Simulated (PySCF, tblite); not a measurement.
# C₅H₉ClO₂: Lewis adducts, NMR shifts, part 2 of 4

tblite 0.8.0 and PySCF 2.14.0. Atoms count from 0. Earlier steps stand in the parts before.

### 9 Geometry optimisation at PBE0-D3(BJ)/ma-def2-SVP

This step treats C6H12ClO2−, `CC(C)([O-])OCCCCl`.

What the job is given:

```
{"job": {"xc": "PBE0", "basis": "ma-def2-SVP", "d3": "d3bj", "grid": 1, "kind": "geom"}, "charge": -1, "multiplicity": 1}
C      2.241793     0.949626    -0.406260
C      1.693673    -0.451535     0.015328
O      1.505684    -0.629493     1.264286
O      0.369382    -0.489669    -0.841095
C     -0.648081    -1.220541    -0.259513
C     -1.286107    -0.466874     0.921729
C     -1.831048     0.866283     0.479372
Cl    -3.388445     0.697784    -0.387401
H      1.650516     1.722698     0.079805
H      3.276274     1.041711    -0.078767
H      2.182004     1.072502    -1.484950
H     -1.396927    -1.419086    -1.043998
H     -0.277303    -2.186931     0.120725
H     -2.048215    -1.074647     1.416126
H     -0.438398    -0.288224     1.597718
H     -2.037970     1.538328     1.313234
H     -1.135997     1.322919    -0.226117
C      2.570002    -1.537957    -0.692335
H      3.565682    -1.530495    -0.251033
H      2.125006    -2.517153    -0.527856
H      2.636917    -1.347320    -1.761401
```

Log:

```text
step   0  E = -845.54669646  max force = 0.019557
step   1  E = -845.55024946  max force = 0.004649
step   2  E = -845.55041941  max force = 0.000824
step   3  E = -845.55045343  max force = 0.000330
step   4  E = -845.55045909  max force = 0.000154
optimisation converged
```

It took 2.4 min on 1 thread of Arm Neoverse V1, shared host; peak memory 1.1 GiB.

Along the way:

```tsv
step	energy from step 0 (eV)	largest force component (eV/Å)
0	0.0000	1.0057
1	-0.0967	0.2391
2	-0.1013	0.0424
3	-0.1022	0.0170
4	-0.1024	0.0079
```

Distances of close pairs at the start and the end, largest changes first:

```tsv
bond	before (Å)	after (Å)	change (Å)
C6–Cl7	1.790	1.828	+0.038
C1–O3	1.578	1.555	-0.022
C0–C1	1.563	1.543	-0.020
C1–O2	1.276	1.294	+0.019
C0–H10	1.087	1.103	+0.016
C1–C17	1.565	1.549	-0.016
C17–H20	1.088	1.103	+0.015
C17–H19	1.088	1.102	+0.014
```

The end geometry stands in the next job.

```tsv
at the end point	value
point group (found at 0.08 Å tolerance)	C1
rotational constants (GHz, main isotopes)	2.974, 0.597, 0.590
```

### 10 Single point (C6H12ClO2−): wB97X-D3(BJ)/ma-def2-SVP

Geometry: PBE0-D3(BJ)/ma-def2-SVP.

What the job is given:

```
{"job": {"kind": "sp", "xc": "wB97X", "basis": "ma-def2-SVP", "d3": "d3bj", "grid": 2}, "charge": -1, "multiplicity": 1}
C      2.305840     0.933840    -0.511830
C      1.729699    -0.427270    -0.069578
O      1.638844    -0.591846     1.210842
O      0.350541    -0.387512    -0.787632
C     -0.611310    -1.177675    -0.180095
C     -1.296752    -0.454052     0.979532
C     -1.894751     0.867619     0.588226
Cl    -3.412993     0.701802    -0.416071
H      1.733657     1.729265    -0.010277
H      3.355462     1.002490    -0.182095
H      2.255934     1.087084    -1.603204
H     -1.359045    -1.458572    -0.948453
H     -0.177652    -2.113935     0.224476
H     -2.050890    -1.096146     1.469236
H     -0.480900    -0.244244     1.695625
H     -2.202787     1.471305     1.451850
H     -1.187235     1.429177    -0.036445
C      2.469404    -1.578410    -0.796485
H      3.497811    -1.647504    -0.405041
H      1.960678    -2.528133    -0.566895
H      2.502079    -1.445917    -1.891401
```

Log:

```text
coarse grid: 17752 points
cycle   1  E = -845.9440655442  dE =  1.102e+00  |g| = 1.056e+00  |ddm| = 5.180e+00
cycle   2  E = -845.8667593092  dE =  7.731e-02  |g| = 1.299e+00  |ddm| = 9.656e+00
cycle   3  E = -846.1861313887  dE = -3.194e-01  |g| = 1.149e-01  |ddm| = 8.060e+00
cycle   4  E = -846.1882548435  dE = -2.123e-03  |g| = 6.561e-02  |ddm| = 2.703e-01
cycle   5  E = -846.1891055525  dE = -8.507e-04  |g| = 1.671e-02  |ddm| = 2.327e-01
cycle   6  E = -846.1891659361  dE = -6.038e-05  |g| = 4.236e-03  |ddm| = 7.491e-02
cycle   7  E = -846.1891717377  dE = -5.802e-06  |g| = 8.554e-04  |ddm| = 3.873e-02
final grid: 165880 points
cycle   8  E = -846.3017509966  dE = -3.625e-05  |g| = 7.109e-03  |ddm| = 7.151e-02
cycle   9  E = -846.3017498266  dE =  1.170e-06  |g| = 7.929e-03  |ddm| = 1.774e-02
cycle  10  E = -846.3017609625  dE = -1.114e-05  |g| = 3.876e-04  |ddm| = 9.517e-03
cycle  11  E = -846.3017610110  dE = -4.848e-08  |g| = 1.730e-04  |ddm| = 2.368e-03
cycle  12  E = -846.3017610216  dE = -1.065e-08  |g| = 5.595e-05  |ddm| = 1.393e-03
cycle  13  E = -846.3017610226  dE = -1.012e-09  |g| = 2.825e-05  |ddm| = 4.775e-04
converged SCF energy = -846.3017610226
```

It took 25 s on 1 thread of Arm Neoverse V1, shared host; peak memory 1.1 GiB.

### 11 Single point (C6H12ClO2−): wB97X-D3(BJ)/ma-def2-SVP in dichloromethane

Geometry: PBE0-D3(BJ)/ma-def2-SVP.

The job, as its differences from that of step 10:

```diff
@@ -1,2 +1,2 @@
-{"job": {"kind": "sp", "xc": "wB97X", "basis": "ma-def2-SVP", "d3": "d3bj", "grid": 2}, "charge": -1, "multiplicity": 1}
+{"job": {"kind": "sp", "xc": "wB97X", "basis": "ma-def2-SVP", "d3": "d3bj", "grid": 2, "solvent": "dichloromethane"}, "charge": -1, "multiplicity": 1}
 C      2.305840     0.933840    -0.511830
```

Log:

```text
final grid: 165880 points
cycle   1  E = -846.3818086575  dE = -2.908e-03  |g| = 3.427e-02  |ddm| = 8.725e-01
cycle   2  E = -846.3820499147  dE = -2.413e-04  |g| = 3.077e-02  |ddm| = 1.777e-01
cycle   3  E = -846.3822375300  dE = -1.876e-04  |g| = 5.919e-03  |ddm| = 5.792e-02
cycle   4  E = -846.3822543230  dE = -1.679e-05  |g| = 3.219e-03  |ddm| = 3.371e-02
cycle   5  E = -846.3822579803  dE = -3.657e-06  |g| = 7.477e-04  |ddm| = 1.480e-02
cycle   6  E = -846.3822581628  dE = -1.825e-07  |g| = 3.300e-04  |ddm| = 4.296e-03
cycle   7  E = -846.3822581959  dE = -3.313e-08  |g| = 8.706e-05  |ddm| = 2.102e-03
cycle   8  E = -846.3822582004  dE = -4.470e-09  |g| = 2.279e-05  |ddm| = 1.308e-03
converged SCF energy = -846.3822582004
```

Run time: 24 s. Hardware: 1 thread of Arm Neoverse V1, shared host; peak memory 1.4 GiB.

### 12 Single point (CH3−): wB97X-D3(BJ)/ma-def2-SVP in dichloromethane

Geometry: PBE0-D3(BJ)/ma-def2-SVP.

What the job is given:

```
{"job": {"kind": "sp", "xc": "wB97X", "basis": "ma-def2-SVP", "d3": "d3bj", "grid": 2, "solvent": "dichloromethane"}, "charge": -1, "multiplicity": 1}
C      0.132473    -0.101303     0.226832
H      0.872309    -0.010293    -0.598983
H     -0.683927    -0.781647    -0.101811
H     -0.300412     0.903247     0.428426
```

Log:

```text
final grid: 27328 points
cycle   1  E = -39.9322815961  dE = -2.580e-03  |g| = 3.734e-02  |ddm| = 2.533e-01
cycle   2  E = -39.9326501904  dE = -3.686e-04  |g| = 2.649e-02  |ddm| = 8.867e-02
cycle   3  E = -39.9328949759  dE = -2.448e-04  |g| = 5.641e-03  |ddm| = 3.165e-02
cycle   4  E = -39.9329491178  dE = -5.414e-05  |g| = 1.644e-03  |ddm| = 3.786e-02
cycle   5  E = -39.9329577283  dE = -8.611e-06  |g| = 3.713e-04  |ddm| = 1.754e-02
cycle   6  E = -39.9329580287  dE = -3.004e-07  |g| = 8.903e-05  |ddm| = 3.298e-03
cycle   7  E = -39.9329580415  dE = -1.277e-08  |g| = 1.698e-05  |ddm| = 5.828e-04
cycle   8  E = -39.9329580418  dE = -3.266e-10  |g| = 1.801e-06  |ddm| = 7.586e-05
converged SCF energy = -39.9329580418
```


### 13 Lewis adducts: wB97X-D3(BJ)/ma-def2-SVP

This step combines the energies above: geometries from PBE0-D3(BJ)/ma-def2-SVP, zero-point and thermal terms from GFN2-xTB.

What the job is given:

```
{"job": {"kind": "la", "atoms": [1], "partners": ["H-", "CH3-"], "geom": {"xc": "PBE0", "basis": "ma-def2-SVP", "d3": "d3bj", "grid": 1}, "level": {"xc": "wB97X", "basis": "ma-def2-SVP", "d3": "d3bj", "solvents": ["dichloromethane"]}}, "charge": 0, "multiplicity": 1}
C      2.595354     0.814728    -0.480662
C      1.640744    -0.163505     0.135896
O      1.830498    -0.769268     1.160279
O      0.518578    -0.277565    -0.589304
C     -0.491036    -1.159486    -0.098436
C     -1.357723    -0.493268     0.952219
C     -2.072521     0.752897     0.477123
Cl    -3.266334     0.397570    -0.819506
H      2.225116     1.836683    -0.306501
H      3.581233     0.708190    -0.014576
H      2.660173     0.668323    -1.566983
H     -1.085559    -1.432709    -0.980343
H     -0.016005    -2.059584     0.317551
H     -2.092501    -1.230024     1.314692
H     -0.731250    -0.220836     1.818097
H     -2.635680     1.225024     1.292185
H     -1.372284     1.486979     0.056791
```

Output (the driver's rows laid out field by field):

```text
Lewis adducts, wB97X-D3(BJ)/ma-def2-SVP // PBE0-D3(BJ)/ma-def2-SVP

row 1
  formula                 C5H10ClO2
  charge                  -1
  multiplicity            1
  smiles                  C[C@@H]([O-])OCCCCl
  kept                    yes
  pieces                  1
  point_group             C1
  partner                 H-
  start_atom              1
  bound_to                1 C 1.142
  nearest                 1 C 1.142
  parent_bonds_kept       yes
  electronic              173.32
  enthalpy                159.95
  free_energy             125.94
  solution                dichloromethane 57.97
  partner_charge          -0.004

row 2
  formula                 C6H12ClO2
  charge                  -1
  multiplicity            1
  smiles                  CC(C)([O-])OCCCCl
  kept                    yes
  pieces                  1
  point_group             C1
  partner                 CH3-
  start_atom              1
  bound_to                1 C 1.549
  nearest                 1 C 1.549
  parent_bonds_kept       yes
  electronic              242.77
  enthalpy                225.88
  free_energy             175.67
  solution                dichloromethane 140.06
  partner_charge          -0.1
```

Wall time 7.6 min (1 thread of Arm Neoverse V1, shared host).

Some single points behind these values are not shown above.

Energy given off on binding (kJ/mol, gas phase, 298 K for the thermal columns):

```tsv
partner	nearest atom	electronic	enthalpy	free energy
H-	C1, 1.14 Å	173.3	159.9	125.9
CH3-	C1, 1.55 Å	242.8	225.9	175.7
```

Enthalpies in a continuum (kJ/mol, same sign): dichloromethane: H- 58.0, CH3- 140.1.

### 14 NMR shifts: GIAO PBE0/pcSseg-1

The job, as its differences from that of step 13:

```diff
@@ -1,2 +1,2 @@
-{"job": {"kind": "la", "atoms": [1], "partners": ["H-", "CH3-"], "geom": {"xc": "PBE0", "basis": "ma-def2-SVP", "d3": "d3bj", "grid": 1}, "level": {"xc": "wB97X", "basis": "ma-def2-SVP", "d3": "d3bj", "solvents": ["dichloromethane"]}}, "charge": 0, "multiplicity": 1}
+{"job": {"kind": "nmr", "xc": "PBE0", "basis": "pcSseg-1", "pop": false}, "charge": 0, "multiplicity": 1}
 C      2.595354     0.814728    -0.480662
```

With the program's defaults for keys left out, this is: GIAO PBE0/pcSseg-1 NMR shielding, non-relativistic, gas phase.

Log:

```text
coarse grid: 14808 points
cycle   1  E = -805.7979754653  dE =  1.029e+00  |g| = 8.878e-01  |ddm| = 3.536e+00
cycle   2  E = -805.5001804664  dE =  2.978e-01  |g| = 1.557e+00  |ddm| = 1.617e+00
cycle   3  E = -805.9350496569  dE = -4.349e-01  |g| = 2.670e-01  |ddm| = 1.164e+00
cycle   4  E = -805.9478253031  dE = -1.278e-02  |g| = 8.424e-02  |ddm| = 2.217e-01
cycle   5  E = -805.9489053668  dE = -1.080e-03  |g| = 2.447e-02  |ddm| = 5.524e-02
cycle   6  E = -805.9490302640  dE = -1.249e-04  |g| = 4.520e-03  |ddm| = 1.875e-02
cycle   7  E = -805.9490343102  dE = -4.046e-06  |g| = 1.163e-03  |ddm| = 3.565e-03
final grid: 138552 points
cycle   8  E = -806.0173729718  dE = -3.249e-05  |g| = 1.334e-02  |ddm| = 2.530e-02
cycle   9  E = -806.0173316105  dE =  4.136e-05  |g| = 2.008e-02  |ddm| = 1.977e-02
cycle  10  E = -806.0174054275  dE = -7.382e-05  |g| = 2.235e-03  |ddm| = 1.226e-02
cycle  11  E = -806.0174062522  dE = -8.247e-07  |g| = 6.722e-04  |ddm| = 1.646e-03
cycle  12  E = -806.0174063261  dE = -7.392e-08  |g| = 1.666e-04  |ddm| = 5.104e-04
cycle  13  E = -806.0174063315  dE = -5.398e-09  |g| = 3.984e-05  |ddm| = 1.407e-04
cycle  14  E = -806.0174063318  dE = -3.270e-10  |g| = 1.022e-05  |ddm| = 4.293e-05
converged SCF energy = -806.0174063318

GIAO shielding tensors (ppm)
atom      isotropic    diamagn.    paramagn.     s11        s22        s33       span
  0 C      162.502     247.862     -85.360    140.554    154.610    192.341     51.787
  1 C        9.556     250.854    -241.298    -92.857     48.517     73.008    165.866
  2 O     -116.978     403.336    -520.313   -409.398   -238.082    296.548    705.946
  3 O      130.337     403.330    -272.993    -53.443    220.315    224.139    277.583
  4 C      124.838     245.829    -120.991     87.912    119.674    166.929     79.017
  5 C      151.340     249.746     -98.406    142.872    153.810    157.338     14.466
  6 C      137.670     246.342    -108.672    104.121    134.223    174.665     70.544
  7 Cl     877.327    1146.055    -268.728    693.073    847.745   1091.163    398.090
  8 H       29.123      28.825       0.298     25.462     28.423     33.484      8.023
  9 H       29.494      26.459       3.035     25.301     27.802     35.377     10.076
 10 H       29.162      27.953       1.209     25.086     28.624     33.775      8.689
 11 H       27.242      29.917      -2.675     23.098     27.615     31.013      7.915
 12 H       26.742      30.926      -4.184     22.477     26.717     31.033      8.556
 13 H       29.964      29.895       0.069     24.969     28.977     35.948     10.979
 14 H       29.114      32.158      -3.043     23.743     29.022     34.578     10.834
 15 H       27.836      28.218      -0.383     21.254     27.611     34.642     13.388
 16 H       27.702      30.468      -2.766     22.404     27.412     33.292     10.888
```

Run time: 25 s. Hardware: 1 thread of Arm Neoverse V1, shared host; peak memory 1.1 GiB.

No reference compound was run at this level, so shieldings alone are listed. Atoms listed in one row are averaged.

```tsv
atoms	environment	σ (ppm)
C1	ester carbonyl carbon	9.6
C4	sp3 CH2 bonded to O	124.8
C6	sp3 CH2 bonded to Cl	137.7
C5	sp3 CH2	151.3
C0	methyl carbon α to a carbonyl	162.5
H11, H12	hydrogen on an sp3 CH2 bonded to O	26.99
H15, H16	hydrogen on an sp3 CH2 bonded to Cl	27.77
H8, H9, H10	hydrogen on a methyl carbon α to a carbonyl	29.26
H13, H14	hydrogen on an sp3 CH2	29.54
O2	ester carbonyl oxygen	-117.0
O3	ester alkoxy oxygen	130.3
Cl7	chlorine bonded to C	877
```

### 15 NMR shifts (C6H12ClO2−): GIAO PBE0/pcSseg-1

What the job is given:

```
{"job": {"kind": "nmr", "xc": "PBE0", "basis": "pcSseg-1", "pop": false}, "charge": -1, "multiplicity": 1}
C      2.305840     0.933840    -0.511830
C      1.729699    -0.427270    -0.069578
O      1.638844    -0.591846     1.210842
O      0.350541    -0.387512    -0.787632
C     -0.611310    -1.177675    -0.180095
C     -1.296752    -0.454052     0.979532
C     -1.894751     0.867619     0.588226
Cl    -3.412993     0.701802    -0.416071
H      1.733657     1.729265    -0.010277
H      3.355462     1.002490    -0.182095
H      2.255934     1.087084    -1.603204
H     -1.359045    -1.458572    -0.948453
H     -0.177652    -2.113935     0.224476
H     -2.050890    -1.096146     1.469236
H     -0.480900    -0.244244     1.695625
H     -2.202787     1.471305     1.451850
H     -1.187235     1.429177    -0.036445
C      2.469404    -1.578410    -0.796485
H      3.497811    -1.647504    -0.405041
H      1.960678    -2.528133    -0.566895
H      2.502079    -1.445917    -1.891401
```

With the program's defaults for keys left out, this is: GIAO PBE0/pcSseg-1 NMR shielding, non-relativistic, gas phase.

Log:

```text
coarse grid: 17752 points
cycle   1  E = -845.5460515752  dE =  8.612e-01  |g| = 1.093e+00  |ddm| = 3.866e+00
cycle   2  E = -842.6604274845  dE =  2.886e+00  |g| = 3.020e+00  |ddm| = 1.117e+01
cycle   3  E = -845.6750810738  dE = -3.015e+00  |g| = 7.161e-01  |ddm| = 1.104e+01
cycle   4  E = -845.7874920836  dE = -1.124e-01  |g| = 2.045e-01  |ddm| = 8.465e-01
cycle   5  E = -845.7925994880  dE = -5.107e-03  |g| = 1.448e-01  |ddm| = 3.617e-01
cycle   6  E = -845.7963383688  dE = -3.739e-03  |g| = 2.890e-02  |ddm| = 1.600e-01
cycle   7  E = -845.7964867148  dE = -1.483e-04  |g| = 1.129e-02  |ddm| = 3.523e-02
cycle   8  E = -845.7965138330  dE = -2.712e-05  |g| = 2.055e-03  |ddm| = 1.237e-02
cycle   9  E = -845.7965146637  dE = -8.306e-07  |g| = 7.795e-04  |ddm| = 2.657e-03
final grid: 165880 points
cycle  10  E = -845.8730733811  dE = -5.464e-05  |g| = 1.285e-02  |ddm| = 3.686e-02
cycle  11  E = -845.8730371879  dE =  3.619e-05  |g| = 1.889e-02  |ddm| = 2.346e-02
cycle  12  E = -845.8731063014  dE = -6.911e-05  |g| = 1.535e-03  |ddm| = 1.453e-02
cycle  13  E = -845.8731067365  dE = -4.351e-07  |g| = 3.592e-04  |ddm| = 2.027e-03
cycle  14  E = -845.8731067626  dE = -2.606e-08  |g| = 1.291e-04  |ddm| = 5.154e-04
cycle  15  E = -845.8731067654  dE = -2.779e-09  |g| = 6.013e-05  |ddm| = 1.851e-04
cycle  16  E = -845.8731067660  dE = -6.096e-10  |g| = 1.274e-05  |ddm| = 7.331e-05
converged SCF energy = -845.8731067660

GIAO shielding tensors (ppm)
atom      isotropic    diamagn.    paramagn.     s11        s22        s33       span
  0 C      146.856     249.600    -102.744    125.725    133.191    181.653     55.929
  1 C       72.501     229.257    -156.756     22.290     86.760    108.453     86.163
  2 O      175.269     403.875    -228.605     46.845    173.633    305.331    258.486
  3 O      224.010     403.627    -179.617    139.591    209.779    322.660    183.069
  4 C      128.482     241.345    -112.864    100.577    121.312    163.556     62.979
  5 C      144.327     249.274    -104.948    136.761    142.389    153.830     17.070
  6 C      128.218     246.449    -118.231     83.134    124.804    176.716     93.583
  7 Cl     894.711    1146.435    -251.724    711.929    863.973   1108.230    396.301
  8 H       30.551      31.900      -1.349     27.612     30.922     33.118      5.506
  9 H       30.500      30.754      -0.254     27.294     29.118     35.089      7.796
 10 H       29.879      31.739      -1.860     27.320     27.659     34.659      7.339
 11 H       28.254      30.268      -2.014     23.037     28.644     33.080     10.043
 12 H       27.321      30.944      -3.623     22.828     28.081     31.053      8.225
 13 H       30.605      31.072      -0.467     25.702     30.341     35.774     10.072
 14 H       26.980      31.199      -4.218     19.634     26.868     34.439     14.805
 15 H       27.933      29.351      -1.417     20.966     28.509     34.324     13.358
 16 H       26.422      30.208      -3.787     20.704     26.119     32.442     11.738
 17 C      153.975     248.500     -94.525    129.120    147.896    184.909     55.789
 18 H       30.787      29.875       0.912     28.075     28.797     35.488      7.413
 19 H       30.025      30.902      -0.877     26.714     30.258     33.102      6.388
 20 H       30.422      30.724      -0.302     26.851     28.474     35.940      9.089
```

It took 41 s on 1 thread of Arm Neoverse V1, shared host; peak memory 1.2 GiB.

No reference compound was run at this level, so shieldings alone are listed. Atoms listed in one row are averaged.

```tsv
atoms	environment	σ (ppm)
C1	carbon bonded to 2 C, 2 O	72.5
C6	carbon bonded to C, Cl, 2 H	128.2
C4	carbon bonded to C, O, 2 H	128.5
C5	carbon bonded to 2 C, 2 H	144.3
C0, C17	carbon bonded to C, 3 H	150.4
H15, H16	hydrogen on a carbon bonded to C, Cl	27.18
H11, H12	hydrogen on a carbon bonded to C, O	27.79
H13, H14	hydrogen on a carbon bonded to 2 C	28.79
H8, H9, H10, H18, H19, H20	hydrogen on a carbon bonded to C	30.36
O2	oxygen bonded to C	175.3
O3	oxygen bonded to 2 C	224.0
Cl7	chlorine bonded to C	895
```

(Continued in part 3 of 4.)
